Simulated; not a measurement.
# An O vacancy and an O vacancy in orthorhombic Pca2_1 HfO2, 94 atoms, charge +2

Aim: let the atoms about the defect relax, then read the frontier levels by PBEsol and HSE06.

Program: an electronic-structure code, PAW, plane waves. These are calculated values, not measurements.

2 further runs of the same task are left out: 2 set aside as unsound or not needed. Runs told in other sessions of the task aren't counted.

## Step 1: The system as built

94 atoms (32 Hf, 62 O); a = 10.457 Å, b = 10.035 Å, c = 10.083 Å, α = 90.00°, β = 90.00°, γ = 90.00°. All atoms were shaken off their sites by about 0.02 Å along each axis; atoms next to an added one may be pushed further to make room. Defect site 1: (0.434, 0.464, 0.555). Defect site 2: (0.367, 0.230, 0.500).

Steps to follow: (2) PBEsol relaxation at the single k point (¼, ¼, ¼), on 1 × NVIDIA GB200 with 8 threads of Arm Neoverse-V2; (3) HSE06 single point at the single k point (¼, ¼, ¼), on 1 × NVIDIA GB200 with 8 threads of Arm Neoverse-V2.

## Step 2: Relaxation of the positions (PBEsol)

The input, in.yaml:

```yaml
crystal:
  lattice:
    - [10.456577, 0.000000, 0.000000]
    - [0.000000, 10.034553, 0.000000]
    - [0.000000, 0.000000, 10.083143]
  atoms:
    - { symbol: Hf, position: [0.017158, 0.136536, 0.125285] }
    - { symbol: Hf, position: [0.019648, 0.134894, 0.621350] }
    - { symbol: Hf, position: [0.017819, 0.631802, 0.122654] }
    - { symbol: Hf, position: [0.016764, 0.627551, 0.622938] }
    - { symbol: Hf, position: [0.515664, 0.135973, 0.126032] }
    - { symbol: Hf, position: [0.515681, 0.133243, 0.625427] }
    - { symbol: Hf, position: [0.515584, 0.631218, 0.122022] }
    - { symbol: Hf, position: [0.517973, 0.634551, 0.622435] }
    - { symbol: Hf, position: [0.481994, 0.367086, 0.372972] }
    - { symbol: Hf, position: [0.481596, 0.365954, 0.877061] }
    - { symbol: Hf, position: [0.488728, 0.863924, 0.372847] }
    - { symbol: Hf, position: [0.481148, 0.864659, 0.870882] }
    - { symbol: Hf, position: [0.981567, 0.368848, 0.374571] }
    - { symbol: Hf, position: [0.982399, 0.363469, 0.871123] }
    - { symbol: Hf, position: [0.982960, 0.865006, 0.374012] }
    - { symbol: Hf, position: [0.986153, 0.867814, 0.873878] }
    - { symbol: Hf, position: [0.266455, 0.367014, 0.119548] }
    - { symbol: Hf, position: [0.264284, 0.367085, 0.623421] }
    - { symbol: Hf, position: [0.263739, 0.867335, 0.124007] }
    - { symbol: Hf, position: [0.266694, 0.864188, 0.623989] }
    - { symbol: Hf, position: [0.766968, 0.364806, 0.124000] }
    - { symbol: Hf, position: [0.763248, 0.365810, 0.624692] }
    - { symbol: Hf, position: [0.765735, 0.864969, 0.121085] }
    - { symbol: Hf, position: [0.767626, 0.865783, 0.623282] }
    - { symbol: Hf, position: [0.231478, 0.133564, 0.369516] }
    - { symbol: Hf, position: [0.233941, 0.135082, 0.872287] }
    - { symbol: Hf, position: [0.231514, 0.632605, 0.372861] }
    - { symbol: Hf, position: [0.233684, 0.636358, 0.875117] }
    - { symbol: Hf, position: [0.732230, 0.131619, 0.375621] }
    - { symbol: Hf, position: [0.731038, 0.133443, 0.872747] }
    - { symbol: Hf, position: [0.735739, 0.634065, 0.372577] }
    - { symbol: Hf, position: [0.728818, 0.632203, 0.869692] }
    - { symbol: O, position: [0.184535, 0.034325, 0.055861] }
    - { symbol: O, position: [0.186655, 0.034101, 0.556363] }
    - { symbol: O, position: [0.185063, 0.538258, 0.051723] }
    - { symbol: O, position: [0.185542, 0.533245, 0.559478] }
    - { symbol: O, position: [0.684661, 0.034628, 0.054957] }
    - { symbol: O, position: [0.685357, 0.033676, 0.556395] }
    - { symbol: O, position: [0.684579, 0.532213, 0.056721] }
    - { symbol: O, position: [0.685579, 0.533049, 0.556674] }
    - { symbol: O, position: [0.317697, 0.465361, 0.307868] }
    - { symbol: O, position: [0.313790, 0.467464, 0.807718] }
    - { symbol: O, position: [0.317210, 0.962202, 0.303325] }
    - { symbol: O, position: [0.317105, 0.966726, 0.803064] }
    - { symbol: O, position: [0.814815, 0.463040, 0.304013] }
    - { symbol: O, position: [0.815742, 0.463384, 0.806015] }
    - { symbol: O, position: [0.816866, 0.965576, 0.302390] }
    - { symbol: O, position: [0.816949, 0.962550, 0.804878] }
    - { symbol: O, position: [0.432719, 0.464018, 0.054220] }
    - { symbol: O, position: [0.430652, 0.965023, 0.056007] }
    - { symbol: O, position: [0.432822, 0.963969, 0.552745] }
    - { symbol: O, position: [0.937538, 0.461048, 0.051969] }
    - { symbol: O, position: [0.935299, 0.465140, 0.553423] }
    - { symbol: O, position: [0.934917, 0.962062, 0.056791] }
    - { symbol: O, position: [0.934648, 0.964519, 0.551861] }
    - { symbol: O, position: [0.064937, 0.033189, 0.306592] }
    - { symbol: O, position: [0.067650, 0.035028, 0.803525] }
    - { symbol: O, position: [0.062325, 0.537751, 0.305756] }
    - { symbol: O, position: [0.065669, 0.536627, 0.801714] }
    - { symbol: O, position: [0.562491, 0.032995, 0.304909] }
    - { symbol: O, position: [0.565366, 0.036771, 0.800196] }
    - { symbol: O, position: [0.564386, 0.537576, 0.301178] }
    - { symbol: O, position: [0.567984, 0.535660, 0.806421] }
    - { symbol: O, position: [0.387737, 0.232292, 0.251400] }
    - { symbol: O, position: [0.386367, 0.230612, 0.746229] }
    - { symbol: O, position: [0.384495, 0.732177, 0.247419] }
    - { symbol: O, position: [0.379193, 0.733149, 0.748502] }
    - { symbol: O, position: [0.882680, 0.230242, 0.251584] }
    - { symbol: O, position: [0.882156, 0.228344, 0.751546] }
    - { symbol: O, position: [0.881448, 0.733025, 0.250119] }
    - { symbol: O, position: [0.884989, 0.728297, 0.754276] }
    - { symbol: O, position: [0.129293, 0.272048, 0.251191] }
    - { symbol: O, position: [0.132353, 0.265803, 0.746674] }
    - { symbol: O, position: [0.130256, 0.772724, 0.252584] }
    - { symbol: O, position: [0.131145, 0.771128, 0.748793] }
    - { symbol: O, position: [0.636756, 0.270832, 0.252488] }
    - { symbol: O, position: [0.631811, 0.271306, 0.747518] }
    - { symbol: O, position: [0.635803, 0.769678, 0.250312] }
    - { symbol: O, position: [0.632583, 0.771513, 0.749150] }
    - { symbol: O, position: [0.114523, 0.273066, 0.501857] }
    - { symbol: O, position: [0.114246, 0.270456, 0.999242] }
    - { symbol: O, position: [0.114328, 0.769564, 0.502046] }
    - { symbol: O, position: [0.117801, 0.771681, 0.999403] }
    - { symbol: O, position: [0.618167, 0.270122, 0.503122] }
    - { symbol: O, position: [0.614210, 0.271767, 0.002185] }
    - { symbol: O, position: [0.616923, 0.772274, 0.498424] }
    - { symbol: O, position: [0.616699, 0.771240, 0.001401] }
    - { symbol: O, position: [0.366766, 0.231513, 0.001156] }
    - { symbol: O, position: [0.364599, 0.729254, 0.500402] }
    - { symbol: O, position: [0.367329, 0.728943, 0.997010] }
    - { symbol: O, position: [0.865392, 0.230708, 0.499844] }
    - { symbol: O, position: [0.868526, 0.228436, 0.999547] }
    - { symbol: O, position: [0.867975, 0.730963, 0.500964] }
    - { symbol: O, position: [0.869788, 0.727741, 0.998362] }
  symmetry: { detect: false }
kpoints:
  mp_grid: { grid: [1, 1, 1], shift: [0.25, 0.25, 0.25] }
hamiltonian:
  xc: pbesol
total_charge: 2
scf:
  occupations: { method: fermi_dirac, width: 0.01 }
relax:
  f_tol: 0.03
  max_steps: 80
  escape_saddle: false
  adjacent_minimum: "off"
output:
  forces: true
  eigenvalues: true
  populations: true
  charged_corrections: { epsilon: 28 }
```

On the command line:

```sh
dft run in.yaml --threads 8 --pin off --max-ram 118750MiB --runs-dir r --events-out ev --progress --plain --backend cuda --devices 0, --max-vram 170GiB
```

The log of this run was not kept. Its report gave:

| item | value |
| --- | --- |
| plane waves | 20751 |
| k points | 1 |
| bands | 722 |
| electrons | 1202 |
| SCF iterations of the last step | 6 |
| free energy (eV) | -534113.6602 |
| E at zero smearing (eV) | -534113.6602 |
| Fermi energy (eV) | 17.426 |
| largest force (eV/Å) | 0.017 on atom 9 |
| monopole term (eV) | 0.286 |

Wall time 7.8 s (1 × NVIDIA GB200 with 8 threads of Arm Neoverse-V2, shared host); peak host memory 2 GiB.

The walk:

| accepted step | energy change (eV) | largest force component (eV/Å) | SCF cycles |
| --- | --- | --- | --- |
| 1 | 0.000 | 2.380 | 9 |
| 2 | -2.146 | 0.969 | 7 |
| 3 | -2.481 | 0.422 | 6 |
| 4 | -2.519 | 0.241 | 6 |
| 5 | -2.536 | 0.135 | 5 |
| 6 | -2.539 | 0.050 | 5 |
| 7 | -2.540 | 0.031 | 7 |
| 8 | -2.541 | 0.016 | 6 |

Largest shifts, less the median shift:

| atom | shift (Å) | dx | dy | dz |
| --- | --- | --- | --- | --- |
| O40 | 0.247 | -0.227 | -0.062 | -0.075 |
| O42 | 0.213 | 0.107 | 0.040 | -0.179 |
| Hf8 | 0.184 | 0.058 | 0.146 | 0.096 |
| Hf18 | 0.156 | -0.130 | -0.021 | 0.085 |
| O64 | 0.122 | -0.053 | -0.072 | 0.083 |
| Hf9 | 0.119 | 0.060 | -0.032 | -0.098 |
| O84 | 0.113 | -0.084 | -0.037 | -0.066 |
| O89 | 0.108 | 0.092 | -0.051 | 0.025 |

The shell about the middle of the vacant sites (Å):

| atom | before (Å) | after (Å) | own shift (Å) |
| --- | --- | --- | --- |
| Hf18 | 1.734 | 1.885 | 0.155 |
| Hf9 | 1.786 | 1.897 | 0.119 |
| O84 | 2.416 | 2.359 | 0.110 |
| O65 | 2.502 | 2.487 | 0.094 |
| Hf6 | 2.652 | 2.672 | 0.043 |
| O41 | 2.656 | 2.681 | 0.051 |
| O36 | 2.941 | 2.911 | 0.088 |
| O64 | 3.014 | 2.968 | 0.120 |

Top filled level 16.895 eV, lowest empty level 17.957 eV: 1.06 eV apart at the single k point (¼, ¼, ¼). This point lies off Γ, so the spacing can exceed the gap by much.

## Step 3: Single point with HSE06

The input, in.yaml:

```yaml
crystal:
  lattice:
    - [10.456577, 0.000000, 0.000000]
    - [0.000000, 10.034553, 0.000000]
    - [0.000000, 0.000000, 10.083143]
  atoms:
    - { symbol: Hf, position: [0.014920, 0.134479, 0.123249] }
    - { symbol: Hf, position: [0.013936, 0.132500, 0.625212] }
    - { symbol: Hf, position: [0.016308, 0.633207, 0.123877] }
    - { symbol: Hf, position: [0.018094, 0.634672, 0.623990] }
    - { symbol: Hf, position: [0.517209, 0.132848, 0.123340] }
    - { symbol: Hf, position: [0.519149, 0.133817, 0.627585] }
    - { symbol: Hf, position: [0.515020, 0.633952, 0.122263] }
    - { symbol: Hf, position: [0.523776, 0.649224, 0.632054] }
    - { symbol: Hf, position: [0.487948, 0.364072, 0.363342] }
    - { symbol: Hf, position: [0.484009, 0.366275, 0.873038] }
    - { symbol: Hf, position: [0.484016, 0.866609, 0.372322] }
    - { symbol: Hf, position: [0.482687, 0.869846, 0.878770] }
    - { symbol: Hf, position: [0.982360, 0.366465, 0.373339] }
    - { symbol: Hf, position: [0.981702, 0.366524, 0.874793] }
    - { symbol: Hf, position: [0.983253, 0.862455, 0.372737] }
    - { symbol: Hf, position: [0.983557, 0.866043, 0.875219] }
    - { symbol: Hf, position: [0.264522, 0.366852, 0.124936] }
    - { symbol: Hf, position: [0.252127, 0.365087, 0.631937] }
    - { symbol: Hf, position: [0.264719, 0.865328, 0.124631] }
    - { symbol: Hf, position: [0.267456, 0.867018, 0.624123] }
    - { symbol: Hf, position: [0.766493, 0.366244, 0.123166] }
    - { symbol: Hf, position: [0.765577, 0.366428, 0.623107] }
    - { symbol: Hf, position: [0.766098, 0.866274, 0.124483] }
    - { symbol: Hf, position: [0.771088, 0.868665, 0.623454] }
    - { symbol: Hf, position: [0.227335, 0.128531, 0.372912] }
    - { symbol: Hf, position: [0.232229, 0.131364, 0.876355] }
    - { symbol: Hf, position: [0.235289, 0.633532, 0.372587] }
    - { symbol: Hf, position: [0.234195, 0.635353, 0.873315] }
    - { symbol: Hf, position: [0.733723, 0.131828, 0.373910] }
    - { symbol: Hf, position: [0.734069, 0.134050, 0.874057] }
    - { symbol: Hf, position: [0.732478, 0.633631, 0.372933] }
    - { symbol: Hf, position: [0.735443, 0.632884, 0.876798] }
    - { symbol: O, position: [0.182654, 0.035116, 0.055808] }
    - { symbol: O, position: [0.187504, 0.041052, 0.557029] }
    - { symbol: O, position: [0.183376, 0.533264, 0.051221] }
    - { symbol: O, position: [0.191060, 0.536283, 0.553562] }
    - { symbol: O, position: [0.682399, 0.035029, 0.053750] }
    - { symbol: O, position: [0.686064, 0.037398, 0.557283] }
    - { symbol: O, position: [0.682769, 0.535202, 0.054488] }
    - { symbol: O, position: [0.664091, 0.526983, 0.549278] }
    - { symbol: O, position: [0.320706, 0.465426, 0.303840] }
    - { symbol: O, position: [0.324242, 0.471610, 0.790013] }
    - { symbol: O, position: [0.315076, 0.961901, 0.306283] }
    - { symbol: O, position: [0.315998, 0.965322, 0.804536] }
    - { symbol: O, position: [0.815352, 0.464005, 0.304920] }
    - { symbol: O, position: [0.816298, 0.465585, 0.802004] }
    - { symbol: O, position: [0.817055, 0.962706, 0.306138] }
    - { symbol: O, position: [0.816175, 0.964035, 0.804987] }
    - { symbol: O, position: [0.432394, 0.464379, 0.051578] }
    - { symbol: O, position: [0.431803, 0.964867, 0.056177] }
    - { symbol: O, position: [0.431434, 0.971177, 0.549496] }
    - { symbol: O, position: [0.932307, 0.465192, 0.053313] }
    - { symbol: O, position: [0.931184, 0.466648, 0.553984] }
    - { symbol: O, position: [0.933141, 0.964037, 0.055677] }
    - { symbol: O, position: [0.936893, 0.962760, 0.553930] }
    - { symbol: O, position: [0.066254, 0.034953, 0.305725] }
    - { symbol: O, position: [0.065462, 0.034443, 0.804456] }
    - { symbol: O, position: [0.068618, 0.534343, 0.304046] }
    - { symbol: O, position: [0.070594, 0.531496, 0.800503] }
    - { symbol: O, position: [0.568041, 0.033544, 0.302268] }
    - { symbol: O, position: [0.565430, 0.037571, 0.805970] }
    - { symbol: O, position: [0.564880, 0.535364, 0.303043] }
    - { symbol: O, position: [0.567466, 0.536098, 0.803185] }
    - { symbol: O, position: [0.382934, 0.225274, 0.259694] }
    - { symbol: O, position: [0.377770, 0.230151, 0.743569] }
    - { symbol: O, position: [0.382663, 0.729994, 0.250013] }
    - { symbol: O, position: [0.384309, 0.735338, 0.752244] }
    - { symbol: O, position: [0.882476, 0.229478, 0.249876] }
    - { symbol: O, position: [0.881227, 0.230391, 0.749370] }
    - { symbol: O, position: [0.881976, 0.727589, 0.249596] }
    - { symbol: O, position: [0.884995, 0.729402, 0.749765] }
    - { symbol: O, position: [0.132317, 0.269247, 0.250609] }
    - { symbol: O, position: [0.128963, 0.266889, 0.753206] }
    - { symbol: O, position: [0.131799, 0.769394, 0.249338] }
    - { symbol: O, position: [0.134629, 0.769503, 0.749496] }
    - { symbol: O, position: [0.633291, 0.268308, 0.247644] }
    - { symbol: O, position: [0.632176, 0.271693, 0.748969] }
    - { symbol: O, position: [0.632522, 0.768330, 0.249963] }
    - { symbol: O, position: [0.634121, 0.771406, 0.749515] }
    - { symbol: O, position: [0.117276, 0.270075, 0.500990] }
    - { symbol: O, position: [0.115901, 0.270348, 0.000623] }
    - { symbol: O, position: [0.120271, 0.770895, 0.499520] }
    - { symbol: O, position: [0.116923, 0.768412, 0.999258] }
    - { symbol: O, position: [0.610372, 0.266525, 0.496663] }
    - { symbol: O, position: [0.616800, 0.270146, 0.998599] }
    - { symbol: O, position: [0.621130, 0.774561, 0.501085] }
    - { symbol: O, position: [0.616684, 0.769984, 0.999537] }
    - { symbol: O, position: [0.366348, 0.230951, 0.000558] }
    - { symbol: O, position: [0.373664, 0.724321, 0.503002] }
    - { symbol: O, position: [0.366151, 0.730223, 0.000462] }
    - { symbol: O, position: [0.865660, 0.230656, 0.499899] }
    - { symbol: O, position: [0.866546, 0.229767, 0.999656] }
    - { symbol: O, position: [0.867594, 0.727370, 0.499836] }
    - { symbol: O, position: [0.866922, 0.730065, 0.000550] }
  symmetry: { detect: false }
kpoints:
  mp_grid: { grid: [1, 1, 1], shift: [0.25, 0.25, 0.25] }
hamiltonian:
  xc: hse06
total_charge: 2
scf:
  occupations: { method: fermi_dirac, width: 0.01 }
output:
  forces: true
  eigenvalues: true
  populations: true
  charged_corrections: { epsilon: 28 }
  eigenstates: { kpoints: [[0.25, 0.25, 0.25]], e_range: [-6.0, 6.0], localisation: true }
```

On the command line:

```sh
dft run in.yaml --threads 8 --pin off --max-ram 118750MiB --runs-dir r --events-out ev --progress --plain --backend cuda --devices 0, --max-vram 170GiB
```

Only the run's report was kept, not its log:

| item | value |
| --- | --- |
| plane waves | 20751 |
| k points | 1 |
| bands | 722 |
| electrons | 1202 |
| SCF iterations | 27 |
| outer exchange loops | 3 |
| free energy (eV) | -538470.8211 |
| E at zero smearing (eV) | -538470.8211 |
| Fermi energy (eV) | 17.509 |
| largest force (eV/Å) | 0.163 on atom 8 |
| monopole term (eV) | 0.286 |

Run time: 50 s. Hardware: 1 × NVIDIA GB200 with 8 threads of Arm Neoverse-V2, shared host; peak host memory 4.9 GiB.

Spacing of the frontier levels at the single k point (¼, ¼, ¼): 1.85 eV (16.585 to 18.433 eV). This point lies off Γ, so the spacing can exceed the gap by much.

Frontier states and how far they spread:

| level (eV) | spin | filling | atoms sharing it | main element | its share | largest atom |
| --- | --- | --- | --- | --- | --- | --- |
| 0.00 | both | 2.00 | 7.9 | Hf | 0.64 | Hf18 (0.25) |
| 1.85 | both | 0.00 | 12.8 | Hf | 0.61 | Hf9 (0.14) |

The largest force by HSE06 is 0.16 eV/Å, on Hf8: the geometry is not this level's minimum.

## Step 4: Summary of results

| level | time | top filled to lowest empty (eV) |
| --- | --- | --- |
| PBEsol, relaxation | 7.8 s (GPU) | 1.06 |
| HSE06 | 50 s (GPU) | 1.85 |

```
     quantity                             value
   relaxation  8 recorded steps, 2.54 eV gained
largest shift                      0.25 Å (O40)
```

**Reading.** Relaxation gains 2.54 eV, with shifts up to 0.25 Å (O40). Part of this undoes the random shake of the start. At the same k points, PBEsol gives a spacing 0.79 eV smaller than the 1.85 eV of HSE06. In a defect cell this spacing can involve defect levels, so it need not be the gap.
